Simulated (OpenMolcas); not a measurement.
# Re⁵⁺ among point charges: CASSCF and CASPT2 levels and susceptibility

Aim: the splitting of the states of Re⁵⁺ in the field of 3 point charges, its lowest levels with spin-orbit coupling and its magnetic susceptibility.

Method: state-averaged CASSCF and CASPT2, spin-orbit coupling by RASSI with atomic mean-field integrals. Code: OpenMolcas 26.06.

## (1) The atom as given

* Species: Re⁵⁺ (rhenium, Z = 75, 70 electrons)
* Basis: ANO-RCC-VDZP [7s6p4d2f1g], 68 functions
* Scalar Hamiltonian: DKH2, point nucleus
* Inactive shells: 1s 2s 2p 3s 3p 3d 4s 4p 4d 4f 5s 5p
* Active space: 2 electrons in 5 orbitals (5d)
* Some configurations of this space: 5d2
* Orbitals: optimised for each spin and parity, averaged over all roots

Outer shells as boxes (Hund's rule):

5d2
```
5d [↑ ][↑ ][  ][  ][  ]
```

The ion sits among 3 point charges of -1.5 e arranged as a planar triangle (D3h), 1.71 Å from the ion.

The work runs as a chain of OpenMolcas steps in one folder; each step below is one input file. Labels, J, g values, rates, χT and fits are worked out afterwards by a script from the matrices that RASSI stores.

## (2) Basis and integrals

a.inp

```
&GATEWAY
Coord
1

Re 0.0 0.0 0.0
Basis=ANO-RCC-VDZP
Group=NoSym
NoMove
AngMom=0.0 0.0 0.0
AMFI
XField
3 Angstrom 0
1.710000 0.000000 0.000000 -1.500000
-0.855000 1.480903 0.000000 -1.500000
-0.855000 -1.480903 0.000000 -1.500000
&SEWARD
```

Launch:

```bash
> OMP_NUM_THREADS=1 MOLCAS_MEM=1689 MOLCAS_PROJECT=a pymolcas a.inp > a.log
```

The log of the run:

```text
Basis set label: RE.ANO-RCC...7S6P4D2F1G.

      Electronic valence basis set:
      ------------------
      Associated Effective Charge  75.000000 au
      Associated Actual Charge     75.000000 au
      Nuclear Model: Point charge

      Shell  nPrim  nBasis  Cartesian Spherical Contaminant
         s      24       7        X
         p      21       6        X
         d      15       4                 X
         f      11       2                 X
         g       4       1                 X
                  Relativistic Douglas-Kroll-Hess integrals:
                    - DKH order of Hamiltonian: 2
                    - DKH order of Properties : 0
                  Atomic mean-field integrals
```

## (3) CASSCF: triplets, 10 roots

a.inp

```
&RASSCF
FileOrb=start.orb
Symmetry=1
Spin=3
nActEl=2 0 0
Inactive=34
Ras2=5
CIRoot=10 10 1
SDav=10
CIMx=300
Iter=120 100
PrWF=0.3
OrbListing=Nothing
MaxOrb=0
>>> COPY $Project.JobIph JOB001
```

start.orb holds the contracted functions of the basis, ordered by shell, or the orbitals of the step before.

The log of the run, cut to the lines that bear on the results:

```text
[...]
      Number of active orbitals                  5
[...]
      Spin quantum number                      1.0
[...]
      Active orbitals                            5
[...]
      Number of CSFs                            10
      Number of root(s) required                10
[...]
      Convergence after  9 iterations
[...]
      Natural orbitals and occupation numbers for root  1
      sym 1:   0.013382   0.013382  -0.000000   0.986618   0.986618
      Natural orbitals and occupation numbers for root  2
      sym 1:   0.039702   0.960298   0.960298  -0.000000   0.039702
      Natural orbitals and occupation numbers for root  3
      sym 1:   0.039702  -0.000000   0.039702   0.960298   0.960298
::    RASSCF root number  1 Total energy: -16678.44707969
::    RASSCF root number  2 Total energy: -16678.44662938
::    RASSCF root number  3 Total energy: -16678.44662938
[...]
::    RASSCF root number  7 Total energy: -16678.37497071
::    RASSCF root number  8 Total energy: -16678.34354401
::    RASSCF root number  9 Total energy: -16678.34354401
::    RASSCF root number 10 Total energy: -16678.24422646
```

## (4) CASSCF: singlets, 15 roots

a.inp

```
&RASSCF
FileOrb=start.orb
Symmetry=1
Spin=1
nActEl=2 0 0
Inactive=34
Ras2=5
CIRoot=15 15 1
SDav=15
CIMx=300
Iter=120 100
PrWF=0.3
OrbListing=Nothing
MaxOrb=0
>>> COPY $Project.JobIph JOB002
```

Launch:

```bash
> OMP_NUM_THREADS=1 MOLCAS_MEM=1689 MOLCAS_PROJECT=a pymolcas a.inp > a.log
```

The log of the run, cut to the lines that bear on the results:

```text
[...]
      Number of active orbitals                  5
[...]
      Spin quantum number                      0.0
[...]
      Active orbitals                            5
[...]
      Number of CSFs                            15
      Number of root(s) required                15
[...]
      Convergence after  7 iterations
[...]
      Natural orbitals and occupation numbers for root  1
      sym 1:   0.003143   0.003143   1.700665   0.146525   0.146525
      Natural orbitals and occupation numbers for root  2
      sym 1:   0.000001   0.910691   0.089005   0.089613   0.910691
      Natural orbitals and occupation numbers for root  3
      sym 1:   0.089310   0.910691   0.089309   0.000000   0.910691
::    RASSCF root number  1 Total energy: -16678.40243806
::    RASSCF root number  2 Total energy: -16678.39530169
::    RASSCF root number  3 Total energy: -16678.39530169
[...]
::    RASSCF root number 12 Total energy: -16678.29634349
::    RASSCF root number 13 Total energy: -16678.21443053
::    RASSCF root number 14 Total energy: -16678.21443053
::    RASSCF root number 15 Total energy: -16678.15580760
```

## (5) State interaction with spin-orbit coupling

a.inp

```
&RASSI
NrOfJobIphs=2 10 15
1 2 3 4 5 6 7 8 9 10
1 2 3 4 5 6 7 8 9 10 11 12 13 14 15
IphNames
JOB001
JOB002
EJob
SpinOrbit
DIPRint=1.0
SOCoupling=1000.0
Subsets=2
Property=9
'ANGMOM' 1 'ANGMOM' 2 'ANGMOM' 3 'MLTPL  1' 1 'MLTPL  1' 2 'MLTPL  1' 3
'AMFI' 1 'AMFI' 2 'AMFI' 3
SOProperty=3
'ANGMOM' 1 'ANGMOM' 2 'ANGMOM' 3
```

Launch:

```bash
> OMP_NUM_THREADS=1 MOLCAS_MEM=1689 MOLCAS_PROJECT=a pymolcas a.inp > a.log
```

The log of the run:

```text
SPIN-FREE ENERGIES:
  (Shifted by EMIN (a.u.) =     -16678.4470796880)

 SF State       Relative EMIN(au)   Rel lowest level(eV)    D:o, cm**(-1)      L_eff

     1             0.0000000000        0.0000000000              0.0000         2.8
     2             0.0004503052        0.0122534284             98.8306         2.5
     3             0.0004503072        0.0122534822             98.8310         2.5
    11             0.0446416314        1.2147606760           9797.7056         3.6
    12             0.0517779972        1.4089510810          11363.9568         2.6
    13             0.0517779994        1.4089511411          11363.9573         2.6
    14             0.0526569520        1.4328686604          11556.8651         3.6
    15             0.0526569532        1.4328686931          11556.8654         3.6
     4             0.0560673442        1.5256701594          12305.3597         2.9
     5             0.0560673695        1.5256708466          12305.3652         2.9
     6             0.0719742409        1.9585188688          15796.5200         3.0
     7             0.0721089787        1.9621852703          15826.0915         3.0
    16             0.1005978076        2.7374057987          22078.6667         2.2
     8             0.1035356777        2.8173493168          22723.4547         1.8
     9             0.1035356813        2.8173494147          22723.4555         1.8
    17             0.1132504297        3.0817011842          24855.5963         3.5
    18             0.1132504524        3.0817018036          24855.6013         3.5
    19             0.1274568690        3.4682780926          27973.5493         2.4
    20             0.1274568704        3.4682781302          27973.5496         2.4
    21             0.1501770710        4.0865262831          32960.0573         4.0
    22             0.1507362026        4.1017410295          33082.7725         4.0
    10             0.2028532325        5.5199176621          44521.1384         1.3
    23             0.2326491571        6.3307060726          51060.5880         4.0
    24             0.2326491571        6.3307060726          51060.5880         4.0
    25             0.2912720836        7.9259171702          63926.8332         0.8
     Dipole printing threshold changed to   1.00000000E+00

++ Dipole transition strengths (spin-free states):
   -----------------------------------------------
     for osc. strength at least  1.00000000E+00

  ( Max oscillator strength is only    1.1431355844815557E-004 )
--
Eigenvalues of complex Hamiltonian:
   -----------------------------------
  (Shifted by EMIN (a.u.) =     -16678.4470796880)

 SO State       Relative EMIN(au)   Rel lowest level(eV)    D:o, cm**(-1)     J-value

     1            -0.0436895472        0.0000000000              0.0000         1.7
     2            -0.0276596984        0.4361944098           3518.1452         1.9
     3            -0.0276596965        0.4361944595           3518.1456         1.9
     4            -0.0122274637        0.8561269063           6905.1292         1.7
     5            -0.0122274590        0.8561270360           6905.1302         1.7
     6            -0.0094629004        0.9313545073           7511.8807         2.5
     7             0.0102050861        1.4665476853          11828.5048         3.1
     8             0.0102050860        1.4665476827          11828.5048         3.1
     9             0.0113837603        1.4986210432          12087.1939         3.4
    10             0.0277177445        1.9430913953          15672.0890         1.9
    11             0.0277177517        1.9430915911          15672.0906         1.9
    12             0.0279960171        1.9506635793          15733.1628         2.7
    13             0.0279960182        1.9506636097          15733.1631         2.7
    14             0.0536167148        2.6478382820          21356.2560         2.5
    15             0.0536167294        2.6478386780          21356.2592         2.5
    16             0.0548654957        2.6818193407          21630.3317         3.4
    17             0.0574914307        2.7532746727          22206.6578         1.4
    18             0.0575646760        2.7552677784          22222.7333         1.4
    19             0.0677229953        3.0316897287          24452.2267         3.4
    20             0.0677229975        3.0316897867          24452.2272         3.4
    21             0.0797500406        3.3589623042          27091.8580         2.3
    22             0.0810082723        3.3932005310          27368.0080         2.5
    23             0.0810082809        3.3932007669          27368.0099         2.5
    24             0.0853140323        3.5103662302          28313.0131         2.8
    25             0.0853262038        3.5106974329          28315.6844         2.8
    26             0.0928916812        3.7165645613          29976.1148         1.8
    27             0.0937128849        3.7389106519          30156.3481         2.6
    28             0.0937128870        3.7389107082          30156.3486         2.6
    29             0.0990760330        3.8848493480          31333.4231         2.6
    30             0.0990760411        3.8848495659          31333.4249         2.6
    31             0.0993991398        3.8936415303          31404.3368         1.5
    32             0.0993991403        3.8936415441          31404.3370         1.5
    33             0.1144985675        4.3045178902          34718.2782         1.9
    34             0.1380870969        4.9463944750          39895.3620         2.4
    35             0.1380871089        4.9463948014          39895.3646         2.4
    36             0.1410195494        5.0261905707          40538.9609         1.9
    37             0.1410195497        5.0261905795          40538.9610         1.9
    38             0.1560197316        5.4343663229          43831.1203         2.8
    39             0.1565295422        5.4482389761          43943.0108         2.8
    40             0.1983384038        6.5859160570          53118.9953         2.1
    41             0.2094663543        6.8887230180          55561.2982         1.8
Weights of the five most important spin-orbit-free states for each spin-orbit state.

 SO State  Total energy (au)           Spin-free states, spin, and weights
 -------------------------------------------------------------------------------------------------------
    1        -0.043690       1 1.0  0.3402    2 1.0  0.2937    3 1.0  0.2937   16 0.0  0.0466   11 0.0  0.0237
    2        -0.027660       2 1.0  0.4401    1 1.0  0.4369    4 1.0  0.0385    5 1.0  0.0385   19 0.0  0.0189
    3        -0.027660       3 1.0  0.4401    1 1.0  0.4369    4 1.0  0.0385    5 1.0  0.0385   20 0.0  0.0189
    4        -0.012227       2 1.0  0.2873    3 1.0  0.2873   13 0.0  0.1952    4 1.0  0.1184    6 1.0  0.0514
    5        -0.012227       3 1.0  0.2873    2 1.0  0.2873   12 0.0  0.1952    5 1.0  0.1184    6 1.0  0.0514
    6        -0.009463       3 1.0  0.5000    2 1.0  0.5000    9 1.0  0.0000    8 1.0  0.0000   13 0.0  0.0000
    7         0.010205       1 1.0  0.4424    3 1.0  0.3945   15 0.0  0.1001    4 1.0  0.0297    5 1.0  0.0297
    8         0.010205       1 1.0  0.4424    2 1.0  0.3945   14 0.0  0.1001    4 1.0  0.0297    5 1.0  0.0297
    9         0.011384       1 1.0  0.5416   11 0.0  0.2224    2 1.0  0.1092    3 1.0  0.1092    8 1.0  0.0085
   10         0.027718       6 1.0  0.2817    7 1.0  0.2805    3 1.0  0.1608    2 1.0  0.1608   12 0.0  0.0634
   11         0.027718       6 1.0  0.2817    7 1.0  0.2805    2 1.0  0.1608    3 1.0  0.1608   13 0.0  0.0634
   12         0.027996       4 1.0  0.3130    5 1.0  0.3130   15 0.0  0.2168    3 1.0  0.0727    1 1.0  0.0404
```

Time for these steps: 6.2 s (1 thread of Arm Neoverse V2, shared host).

States without spin-orbit coupling:

| state | degeneracy | E (cm-1) | free-ion L (%) |
| --- | --- | --- | --- |
| 3A2 | 1 | 0 | F (88) |
| 3E | 2 | 99 | F (68) |
| 1A1 | 1 | 9798 | G (82) |
| 1E | 2 | 11364 | D (72) |
| 1E | 2 | 11557 | G (83) |
| 3E | 2 | 12305 | F (100) |
| 3A1 | 1 | 15797 | F (100) |
| 3A2 | 1 | 15826 | F (100) |
| 1A1 | 1 | 22079 | D (61) |
| 3E | 2 | 22723 | P (68) |
| 1E | 2 | 24856 | G (72) |
| 1E | 2 | 27974 | D (83) |
| 1A1 | 1 | 32960 | G (100) |
| 1A2 | 1 | 33083 | G (100) |
| 3A2 | 1 | 44521 | P (88) |
| 1E | 2 | 51061 | G (100) |
| 1A1 | 1 | 63927 | S (76) |

With spin-orbit coupling:

```csv
E (cm-1),Degeneracy,Label,2S+1,g
0.0,1,A1,3,
3518,2,E,3,0.00 0.00 2.71
6905,2,E,3,0.00 0.00 4.93
7512,1,A2,3,
11829,2,E,3,0.00 0.00 2.76
12087,1,A1,3,
15672,2,E,3,0.00 0.00 3.49
15733,2,E,3,0.00 0.00 0.80
21356,2,E,3,0.00 0.00 4.06
21630,1,A1,1,
22207,1,A2,3,
22223,1,A1,3,
24452,2,E,1,0.00 0.00 1.85
27092,1,A1,3,
27368,2,E,3,0.00 0.00 3.54
28313,1,A2,3,
28316,1,A1,3,
29976,1,A2,3,
30156,2,E,3,0.00 0.00 1.79
31333,2,E,3,0.00 0.00 4.88
31404,2,E,3,0.00 0.00 9.86
34718,1,A1,1,
39895,2,E,3,0.00 0.00 4.86
40539,2,E,1,0.00 0.00 2.14
```

Labels of spin-orbit levels are those of the rotation subgroup (D3 for D3h). Principal g values are given for doublets only; a zero marks a field direction without first-order Zeeman splitting.

Powder χT (cm³ K/mol): 0.00 at 2 K, 0.00 at 5 K, 0.00 at 10 K, 0.00 at 20 K, 0.00 at 50 K, 0.01 at 100 K, 0.01 at 150 K, 0.01 at 200 K, 0.02 at 250 K, 0.02 at 300 K.

[end of part 1 of 2]
